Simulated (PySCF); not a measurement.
# C4H11B: NMR shifts at several levels of theory

How much do the NMR shifts of C4H11B (`CBCCC`) depend on the level of theory, and what does each level cost?

Computed with PySCF 2.14.0, with density-fitted response routines of our own, on a single molecule in the gas phase. Atoms count from 0, in the outputs and in this text.

### Step 1. The starting structure

16 atoms, charge 0, multiplicity 1; geometry from: GFN2-xTB. The atoms were then displaced at random by about 0.01 Å, so the start is not that level's minimum.

Bonds of the start (Å): C0–B1 1.59, B1–C2 1.59, C2–C3 1.50, C3–C4 1.56, C0–H5 1.05, C0–H6 1.08, C0–H7 1.11, B1–H8 1.20, C2–H9 1.11, C2–H10 1.09, C3–H11 1.08, C3–H12 1.07, C4–H13 1.08, C4–H14 1.10, C4–H15 1.10.

### Step 2. Relaxing the molecule at PBE0-D3(BJ)/def2-SVP

What the job is given:

```
{"job": {"xc": "PBE0", "basis": "def2-SVP", "d3": "d3bj", "grid": 1, "shake": 0.01, "kind": "geom"}, "charge": 0, "multiplicity": 1}
C      2.337040    -0.294740    -0.460170
B      1.479270     0.593890     0.544270
C     -0.107740     0.577250     0.627660
C     -0.823570    -0.358870    -0.296610
C     -2.367160    -0.259900    -0.100610
H      3.192130    -0.702810     0.001680
H      1.770480    -1.065690    -0.953450
H      2.714280     0.391410    -1.253850
H      2.056790     1.334970     1.284530
H     -0.374430     0.354030     1.681060
H     -0.458210     1.598020     0.479560
H     -0.611580    -0.119680    -1.324210
H     -0.573520    -1.381410    -0.119020
H     -2.911320    -0.919630    -0.757730
H     -2.637340    -0.526380     0.932020
H     -2.704150     0.777180    -0.274400
```

Started as:

```
OMP_NUM_THREADS=1 python probes_run.py task.json out
```

One launch serves the whole session: the jobs run in the order shown.

What it wrote:

```text
step   0  E = -183.52836380  max force = 0.046460
step   1  E = -183.53474951  max force = 0.006654
step   2  E = -183.53509612  max force = 0.001375
step   3  E = -183.53510049  max force = 0.001338
step   4  E = -183.53514560  max force = 0.000734
step   5  E = -183.53516133  max force = 0.000416
step   6  E = -183.53518400  max force = 0.000352
step   7  E = -183.53520741  max force = 0.000581
step   8  E = -183.53521819  max force = 0.000370
optimisation converged
```

It took 52 s on 1 thread of Arm Neoverse V1, shared host; peak memory 0.52 GiB.

Along the way:

| step | energy from step 0 (eV) | largest force component (eV/Å) |
| --- | --- | --- |
| 0 | 0.0000 | 2.3891 |
| 1 | -0.1738 | 0.3422 |
| 2 | -0.1832 | 0.0707 |
| 3 | -0.1833 | 0.0688 |
| 4 | -0.1845 | 0.0377 |
| 5 | -0.1850 | 0.0214 |
| 6 | -0.1856 | 0.0181 |
| 7 | -0.1862 | 0.0299 |
| 8 | -0.1865 | 0.0190 |

Close pairs (by a distance rule), those that changed most:

| bond | before (Å) | after (Å) | change (Å) |
| --- | --- | --- | --- |
| C0–H5 | 1.054 | 1.101 | +0.047 |
| C3–C4 | 1.559 | 1.521 | -0.038 |
| C3–H12 | 1.068 | 1.104 | +0.037 |
| C0–B1 | 1.592 | 1.563 | -0.029 |
| C3–H11 | 1.076 | 1.104 | +0.028 |
| C2–C3 | 1.498 | 1.524 | +0.026 |
| C0–H6 | 1.076 | 1.100 | +0.023 |
| C4–H13 | 1.078 | 1.101 | +0.023 |

The final coordinates are the input of the step that follows.

| at the end point | value |
| --- | --- |
| point group (found at 0.08 Å tolerance) | C1 |
| rotational constants (GHz, main isotopes) | 12.059, 2.257, 1.994 |
| dipole moment (D) | 0.44 |

### Step 3. NMR shieldings: PBE0/6-31G*

What the job is given:

```
{"job": {"kind": "nmr", "xc": "PBE0", "basis": "6-31G*", "pop": true}, "charge": 0, "multiplicity": 1}
C      2.295751    -0.653994    -0.200127
B      1.506997     0.430659     0.602277
C     -0.045960     0.634022     0.563092
C     -0.893132    -0.251873    -0.342346
C     -2.381801     0.053915    -0.280586
H      3.168240    -1.048103     0.344491
H      1.694899    -1.483518    -0.600132
H      2.720817    -0.112697    -1.070167
H      2.144854     1.209413     1.287327
H     -0.378450     0.541023     1.619332
H     -0.233409     1.706600     0.352151
H     -0.541944    -0.153042    -1.384773
H     -0.726250    -1.311230    -0.078795
H     -2.963617    -0.599635    -0.949165
H     -2.773868    -0.080571     0.740919
H     -2.586971     1.096777    -0.572889
```

With the program's defaults for keys left out, this is: GIAO PBE0/6-31G* NMR shielding, non-relativistic, gas phase.

What it wrote:

```text
coarse grid: 12256 points
cycle   1  E = -183.6339917760  dE =  1.092e-01  |g| = 4.641e-01  |ddm| = 3.181e+00
cycle   2  E = -183.6278315137  dE =  6.160e-03  |g| = 4.933e-01  |ddm| = 9.398e-01
cycle   3  E = -183.6936959812  dE = -6.586e-02  |g| = 2.570e-02  |ddm| = 5.018e-01
cycle   4  E = -183.6938276025  dE = -1.316e-04  |g| = 1.392e-02  |ddm| = 4.052e-02
cycle   5  E = -183.6938771099  dE = -4.951e-05  |g| = 2.686e-03  |ddm| = 1.422e-02
cycle   6  E = -183.6938789543  dE = -1.844e-06  |g| = 4.731e-04  |ddm| = 2.839e-03
final grid: 115136 points
cycle   7  E = -183.6508263281  dE = -2.447e-05  |g| = 8.059e-03  |ddm| = 2.113e-02
cycle   8  E = -183.6508223059  dE =  4.022e-06  |g| = 9.083e-03  |ddm| = 1.623e-02
cycle   9  E = -183.6508440408  dE = -2.173e-05  |g| = 3.228e-04  |ddm| = 8.412e-03
cycle  10  E = -183.6508440649  dE = -2.416e-08  |g| = 1.190e-04  |ddm| = 4.154e-04
cycle  11  E = -183.6508440685  dE = -3.511e-09  |g| = 2.488e-05  |ddm| = 1.164e-04
cycle  12  E = -183.6508440686  dE = -1.580e-10  |g| = 5.083e-06  |ddm| = 2.957e-05
converged SCF energy = -183.6508440686

GIAO shielding tensors (ppm)
atom      isotropic    diamagn.    paramagn.     s11        s22        s33       span
  0 C      181.258     249.791     -68.533    158.799    184.722    200.254     41.456
  1 B       32.627     192.381    -159.755    -40.203     10.199    127.884    168.086
  2 C      161.140     244.273     -83.133    134.155    170.140    179.127     44.972
  3 C      174.275     244.282     -70.007    168.303    172.954    181.567     13.264
  4 C      176.177     245.880     -69.703    164.541    171.021    192.970     28.430
  5 H       30.623      28.598       2.026     27.134     28.541     36.195      9.061
  6 H       30.484      30.945      -0.461     26.270     31.298     33.885      7.615
  7 H       31.604      28.955       2.649     27.406     30.391     37.015      9.609
  8 H       24.195      29.438      -5.243     19.641     26.394     26.550      6.909
  9 H       30.466      29.592       0.874     26.483     29.521     35.394      8.911
 10 H       30.235      29.794       0.441     26.249     29.395     35.060      8.812
 11 H       30.302      31.395      -1.093     25.139     30.527     35.238     10.099
 12 H       30.115      31.279      -1.164     24.941     30.261     35.142     10.201
 13 H       30.761      28.794       1.967     26.259     28.714     37.310     11.050
 14 H       31.027      29.279       1.748     27.560     29.116     36.404      8.844
 15 H       31.036      29.310       1.726     27.493     29.203     36.413      8.920
```

It took 7.8 s on 1 thread of Arm Neoverse V1, shared host; peak memory 0.55 GiB.

Shifts follow as δ = σ(reference) − σ, with reference shieldings (ppm) from runs at the same level and on the same kind of geometry: 1H TMS 31.96, 13C TMS 194.1, 11B BF3·OEt2 112.3. The references are single molecules in the gas phase. Atoms listed in one row are averaged.

| atoms | environment | σ (ppm) | δ (ppm) |
| --- | --- | --- | --- |
| C2 | sp3 CH2 bonded to B | 161.1 | 33.0 |
| C3 | sp3 CH2 | 174.3 | 19.9 |
| C4 | methyl carbon | 176.2 | 18.0 |
| C0 | methyl carbon bonded to B | 181.3 | 12.9 |
| H8 | hydrogen on a boron bonded to 2 C | 24.20 | 7.77 |
| H11, H12 | hydrogen on an sp3 CH2 | 30.21 | 1.75 |
| H9, H10 | hydrogen on an sp3 CH2 bonded to B | 30.35 | 1.61 |
| H5, H6, H7 | hydrogen on a methyl carbon bonded to B | 30.90 | 1.06 |
| H13, H14, H15 | hydrogen on a methyl carbon | 30.94 | 1.02 |
| B1 | boron bonded to 2 C, H | 32.6 | 79.6 |

Charges from the same density, by scheme (e):

| atoms | Mulliken | IAO | Hirshfeld | ESP fit |
| --- | --- | --- | --- | --- |
| C0 | -0.70 | -0.57 | -0.17 | -0.53 |
| B1 | 0.30 | 0.21 | 0.17 | 0.47 |
| C2 | -0.47 | -0.40 | -0.12 | -0.29 |
| C3 | -0.32 | -0.23 | -0.05 | 0.30 |
| C4 | -0.52 | -0.41 | -0.10 | -0.53 |

Mayer bond orders: C0–B1 1.04, B1–C2 1.04, C2–C3 1.00, C3–C4 1.00.

### Step 4. Nuclear shieldings: PBE0/6-311+G(2d,p)

Same as in step 3 but for these lines:

```diff
@@ -1,2 +1,2 @@
-{"job": {"kind": "nmr", "xc": "PBE0", "basis": "6-31G*", "pop": true}, "charge": 0, "multiplicity": 1}
+{"job": {"kind": "nmr", "xc": "PBE0", "basis": "6-311+G(2d,p)", "pop": true}, "charge": 0, "multiplicity": 1}
 C      2.295751    -0.653994    -0.200127
```

Level: GIAO PBE0/6-311+G(2d,p) NMR shielding, non-relativistic, gas phase.

What it wrote:

```text
coarse grid: 12256 points
cycle   1  E = -183.6582135351  dE =  1.074e-01  |g| = 4.613e-01  |ddm| = 2.971e+00
cycle   2  E = -183.6454370089  dE =  1.278e-02  |g| = 5.194e-01  |ddm| = 9.816e-01
cycle   3  E = -183.7169915992  dE = -7.155e-02  |g| = 3.042e-02  |ddm| = 5.799e-01
cycle   4  E = -183.7171461592  dE = -1.546e-04  |g| = 1.869e-02  |ddm| = 4.147e-02
cycle   5  E = -183.7172310763  dE = -8.492e-05  |g| = 3.512e-03  |ddm| = 1.890e-02
cycle   6  E = -183.7172340559  dE = -2.980e-06  |g| = 4.902e-04  |ddm| = 2.802e-03
final grid: 115136 points
cycle   7  E = -183.7071032306  dE = -6.004e-05  |g| = 7.804e-03  |ddm| = 8.093e-02
cycle   8  E = -183.7070981629  dE =  5.068e-06  |g| = 8.979e-03  |ddm| = 1.668e-02
cycle   9  E = -183.7071187736  dE = -2.061e-05  |g| = 3.999e-04  |ddm| = 8.997e-03
cycle  10  E = -183.7071188050  dE = -3.138e-08  |g| = 1.934e-04  |ddm| = 5.246e-04
cycle  11  E = -183.7071188141  dE = -9.070e-09  |g| = 3.692e-05  |ddm| = 1.947e-04
cycle  12  E = -183.7071188144  dE = -3.240e-10  |g| = 5.758e-06  |ddm| = 3.532e-05
converged SCF energy = -183.7071188144

GIAO shielding tensors (ppm)
atom      isotropic    diamagn.    paramagn.     s11        s22        s33       span
  0 C      174.054     246.030     -71.976    147.418    179.337    195.406     47.988
  1 B       16.679     189.797    -173.118    -63.204     -5.828    119.069    182.272
  2 C      149.424     243.166     -93.742    118.139    158.183    171.949     53.810
  3 C      165.417     240.443     -75.027    160.013    163.964    172.272     12.259
  4 C      168.513     244.220     -75.708    155.662    162.196    187.680     32.019
  5 H       30.225      28.695       1.530     26.707     28.234     35.734      9.027
  6 H       30.107      30.415      -0.308     26.058     30.867     33.394      7.336
  7 H       31.198      28.603       2.595     26.959     29.882     36.755      9.796
  8 H       23.869      29.239      -5.370     19.138     25.847     26.621      7.483
  9 H       30.092      29.865       0.227     26.326     29.012     34.937      8.611
 10 H       29.857      29.963      -0.107     26.078     28.892     34.600      8.522
 11 H       30.055      30.613      -0.558     25.064     30.151     34.950      9.886
 12 H       29.876      30.546      -0.671     24.898     29.869     34.861      9.962
 13 H       30.312      29.592       0.721     25.867     28.038     37.031     11.164
 14 H       30.691      30.439       0.252     27.298     28.612     36.163      8.865
 15 H       30.695      30.414       0.281     27.217     28.682     36.186      8.969
```

Run time: 23 s. Hardware: 1 thread of Arm Neoverse V1, shared host; peak memory 0.94 GiB.

In short: δ C2 37.0, C3 21.0, C4 17.9, C0 12.4, H8 7.64, H11 1.54 ppm (means over like atoms).

### Step 5. Shielding tensors: PBE0/def2-SVP

Same as in step 4 but for these lines:

```diff
@@ -1,2 +1,2 @@
-{"job": {"kind": "nmr", "xc": "PBE0", "basis": "6-311+G(2d,p)", "pop": true}, "charge": 0, "multiplicity": 1}
+{"job": {"kind": "nmr", "xc": "PBE0", "basis": "def2-SVP", "pop": true}, "charge": 0, "multiplicity": 1}
 C      2.295751    -0.653994    -0.200127
```

Level: GIAO PBE0/def2-SVP NMR shielding, non-relativistic, gas phase.

What it wrote:

```text
coarse grid: 12256 points
cycle   1  E = -183.4474386038  dE =  7.760e-02  |g| = 4.195e-01  |ddm| = 3.663e+00
cycle   2  E = -183.4411879644  dE =  6.251e-03  |g| = 4.569e-01  |ddm| = 9.686e-01
cycle   3  E = -183.4982788748  dE = -5.709e-02  |g| = 2.500e-02  |ddm| = 5.022e-01
cycle   4  E = -183.4983965329  dE = -1.177e-04  |g| = 1.429e-02  |ddm| = 4.016e-02
cycle   5  E = -183.4984480921  dE = -5.156e-05  |g| = 2.913e-03  |ddm| = 1.580e-02
cycle   6  E = -183.4984502998  dE = -2.208e-06  |g| = 4.150e-04  |ddm| = 3.234e-03
final grid: 115136 points
cycle   7  E = -183.5258556886  dE = -2.740e-05  |g| = 7.653e-03  |ddm| = 2.732e-02
cycle   8  E = -183.5258512016  dE =  4.487e-06  |g| = 8.726e-03  |ddm| = 1.618e-02
cycle   9  E = -183.5258715269  dE = -2.033e-05  |g| = 3.185e-04  |ddm| = 8.721e-03
cycle  10  E = -183.5258715503  dE = -2.347e-08  |g| = 1.179e-04  |ddm| = 4.417e-04
cycle  11  E = -183.5258715538  dE = -3.504e-09  |g| = 2.251e-05  |ddm| = 1.226e-04
cycle  12  E = -183.5258715540  dE = -1.331e-10  |g| = 4.634e-06  |ddm| = 2.967e-05
converged SCF energy = -183.5258715540

GIAO shielding tensors (ppm)
atom      isotropic    diamagn.    paramagn.     s11        s22        s33       span
  0 C      181.018     244.343     -63.325    156.816    184.504    201.736     44.921
  1 B       27.336     197.336    -170.000    -48.436      4.140    126.304    174.740
  2 C      159.401     244.068     -84.666    129.951    169.339    178.914     48.963
  3 C      173.946     245.578     -71.633    168.629    171.664    181.544     12.915
  4 C      175.881     243.148     -67.266    163.891    170.800    192.954     29.063
  5 H       29.965      27.728       2.237     26.400     27.761     35.734      9.335
  6 H       29.898      31.386      -1.488     25.739     30.664     33.290      7.551
  7 H       30.967      28.362       2.605     26.609     29.523     36.768     10.159
  8 H       23.777      30.472      -6.695     19.054     25.933     26.344      7.290
  9 H       29.990      30.569      -0.579     26.016     28.891     35.062      9.047
 10 H       29.754      30.804      -1.050     25.770     28.787     34.706      8.936
 11 H       30.019      32.759      -2.740     24.901     29.953     35.203     10.302
 12 H       29.812      32.600      -2.787     24.689     29.674     35.073     10.384
 13 H       30.247      27.848       2.398     25.714     27.910     37.116     11.401
 14 H       30.564      29.101       1.463     27.016     28.501     36.176      9.160
 15 H       30.574      29.151       1.423     26.953     28.583     36.187      9.234
```

Wall time 12 s (1 thread of Arm Neoverse V1, shared host); peak memory 0.66 GiB.

This run: δ C2 34.3, C3 19.8, C4 17.8, C0 12.7, H8 7.57, H9 1.47 ppm (means over like atoms).

### Step 6. NMR shieldings: PBE0/def2-TZVP

Same as in step 5 but for these lines:

```diff
@@ -1,2 +1,2 @@
-{"job": {"kind": "nmr", "xc": "PBE0", "basis": "def2-SVP", "pop": true}, "charge": 0, "multiplicity": 1}
+{"job": {"kind": "nmr", "xc": "PBE0", "basis": "def2-TZVP", "pop": true}, "charge": 0, "multiplicity": 1}
 C      2.295751    -0.653994    -0.200127
```

Method: GIAO PBE0/def2-TZVP NMR shielding, non-relativistic, gas phase.

What it wrote:

```text
coarse grid: 12256 points
cycle   1  E = -183.6724515870  dE =  1.024e-01  |g| = 4.698e-01  |ddm| = 2.552e+00
cycle   2  E = -183.6591178761  dE =  1.333e-02  |g| = 5.272e-01  |ddm| = 8.047e-01
cycle   3  E = -183.7323310606  dE = -7.321e-02  |g| = 3.119e-02  |ddm| = 4.579e-01
cycle   4  E = -183.7324972193  dE = -1.662e-04  |g| = 1.919e-02  |ddm| = 3.596e-02
cycle   5  E = -183.7325869460  dE = -8.973e-05  |g| = 3.458e-03  |ddm| = 1.337e-02
cycle   6  E = -183.7325898287  dE = -2.883e-06  |g| = 5.008e-04  |ddm| = 2.622e-03
final grid: 115136 points
cycle   7  E = -183.7190441840  dE = -6.862e-05  |g| = 7.974e-03  |ddm| = 6.120e-02
cycle   8  E = -183.7190389482  dE =  5.236e-06  |g| = 9.103e-03  |ddm| = 1.283e-02
cycle   9  E = -183.7190599537  dE = -2.101e-05  |g| = 4.169e-04  |ddm| = 6.495e-03
cycle  10  E = -183.7190599876  dE = -3.391e-08  |g| = 2.115e-04  |ddm| = 4.724e-04
cycle  11  E = -183.7190599985  dE = -1.086e-08  |g| = 3.719e-05  |ddm| = 1.532e-04
cycle  12  E = -183.7190599988  dE = -3.298e-10  |g| = 5.840e-06  |ddm| = 3.192e-05
converged SCF energy = -183.7190599988

GIAO shielding tensors (ppm)
atom      isotropic    diamagn.    paramagn.     s11        s22        s33       span
  0 C      174.140     246.051     -71.911    147.634    179.152    195.632     47.998
  1 B       15.900     193.633    -177.733    -65.118     -6.930    119.748    184.866
  2 C      149.203     244.872     -95.670    117.473    158.386    171.749     54.277
  3 C      164.726     244.041     -79.315    159.497    163.121    171.560     12.064
  4 C      167.951     241.572     -73.621    154.954    161.587    187.313     32.359
  5 H       30.179      28.737       1.441     26.670     28.178     35.689      9.019
  6 H       30.045      30.346      -0.302     26.021     30.792     33.320      7.299
  7 H       31.206      28.637       2.570     26.911     29.977     36.730      9.819
  8 H       23.830      30.229      -6.399     18.992     25.853     26.644      7.652
  9 H       30.076      30.463      -0.386     26.307     29.020     34.903      8.596
 10 H       29.826      30.760      -0.934     26.060     28.868     34.549      8.488
 11 H       30.014      31.968      -1.954     25.041     30.120     34.881      9.840
 12 H       29.829      31.857      -2.028     24.861     29.839     34.786      9.925
 13 H       30.271      28.294       1.977     25.838     27.997     36.978     11.140
 14 H       30.649      28.684       1.965     27.267     28.587     36.092      8.824
 15 H       30.651      28.721       1.930     27.189     28.654     36.110      8.920
```

It took 39 s on 1 thread of Arm Neoverse V1, shared host; peak memory 0.86 GiB.

In short: δ C2 37.5, C3 21.9, C4 18.7, C0 12.5, H8 7.65, H11 1.56 ppm (means over like atoms).

### Step 7. NMR shieldings: PBE0/cc-pVDZ

Same as in step 6 but for these lines:

```diff
@@ -1,2 +1,2 @@
-{"job": {"kind": "nmr", "xc": "PBE0", "basis": "def2-TZVP", "pop": true}, "charge": 0, "multiplicity": 1}
+{"job": {"kind": "nmr", "xc": "PBE0", "basis": "cc-pVDZ", "pop": true}, "charge": 0, "multiplicity": 1}
 C      2.295751    -0.653994    -0.200127
```

Method: GIAO PBE0/cc-pVDZ NMR shielding, non-relativistic, gas phase.

What it wrote:

```text
coarse grid: 12256 points
cycle   1  E = -183.6006876012  dE =  1.465e-01  |g| = 4.366e-01  |ddm| = 6.875e+00
cycle   2  E = -183.5927309503  dE =  7.957e-03  |g| = 4.770e-01  |ddm| = 1.805e+00
cycle   3  E = -183.6549360171  dE = -6.221e-02  |g| = 2.691e-02  |ddm| = 8.774e-01
cycle   4  E = -183.6550799638  dE = -1.439e-04  |g| = 1.504e-02  |ddm| = 6.319e-02
cycle   5  E = -183.6551374801  dE = -5.752e-05  |g| = 2.886e-03  |ddm| = 2.857e-02
cycle   6  E = -183.6551396720  dE = -2.192e-06  |g| = 4.149e-04  |ddm| = 5.701e-03
final grid: 115136 points
cycle   7  E = -183.6628805951  dE = -2.319e-05  |g| = 8.256e-03  |ddm| = 5.771e-02
cycle   8  E = -183.6628751752  dE =  5.420e-06  |g| = 9.460e-03  |ddm| = 3.135e-02
cycle   9  E = -183.6628990765  dE = -2.390e-05  |g| = 3.724e-04  |ddm| = 1.663e-02
cycle  10  E = -183.6628991106  dE = -3.414e-08  |g| = 1.215e-04  |ddm| = 8.064e-04
cycle  11  E = -183.6628991143  dE = -3.703e-09  |g| = 2.402e-05  |ddm| = 2.402e-04
cycle  12  E = -183.6628991145  dE = -1.542e-10  |g| = 5.365e-06  |ddm| = 5.058e-05
converged SCF energy = -183.6628991145

GIAO shielding tensors (ppm)
atom      isotropic    diamagn.    paramagn.     s11        s22        s33       span
  0 C      183.033     244.047     -61.014    159.293    187.007    202.798     43.504
  1 B       29.735     200.136    -170.401    -45.297      7.457    127.047    172.344
  2 C      160.232     242.441     -82.209    131.627    168.508    180.559     48.932
  3 C      174.246     245.839     -71.593    168.144    172.567    182.028     13.884
  4 C      177.588     243.708     -66.120    165.100    172.030    195.634     30.534
  5 H       29.935      27.534       2.401     26.464     27.896     35.446      8.981
  6 H       29.837      31.475      -1.639     25.818     30.586     33.106      7.287
  7 H       30.908      28.214       2.695     26.649     29.596     36.481      9.832
  8 H       23.614      30.190      -6.576     18.968     25.730     26.143      7.175
  9 H       29.840      30.104      -0.264     26.043     28.747     34.730      8.688
 10 H       29.610      30.349      -0.738     25.812     28.640     34.379      8.567
 11 H       29.869      32.824      -2.954     24.903     29.874     34.830      9.928
 12 H       29.658      32.661      -3.004     24.695     29.589     34.690      9.994
 13 H       30.114      27.861       2.254     25.729     27.833     36.782     11.053
 14 H       30.465      29.095       1.369     27.052     28.395     35.946      8.894
 15 H       30.472      29.145       1.326     26.983     28.474     35.959      8.976
```

Wall time 11 s (1 thread of Arm Neoverse V1, shared host); peak memory 0.7 GiB.

In short: δ C2 36.5, C3 22.5, C4 19.2, C0 13.7, H8 7.68, H9 1.56 ppm (means over like atoms).

(Continued in part 2 of 2.)
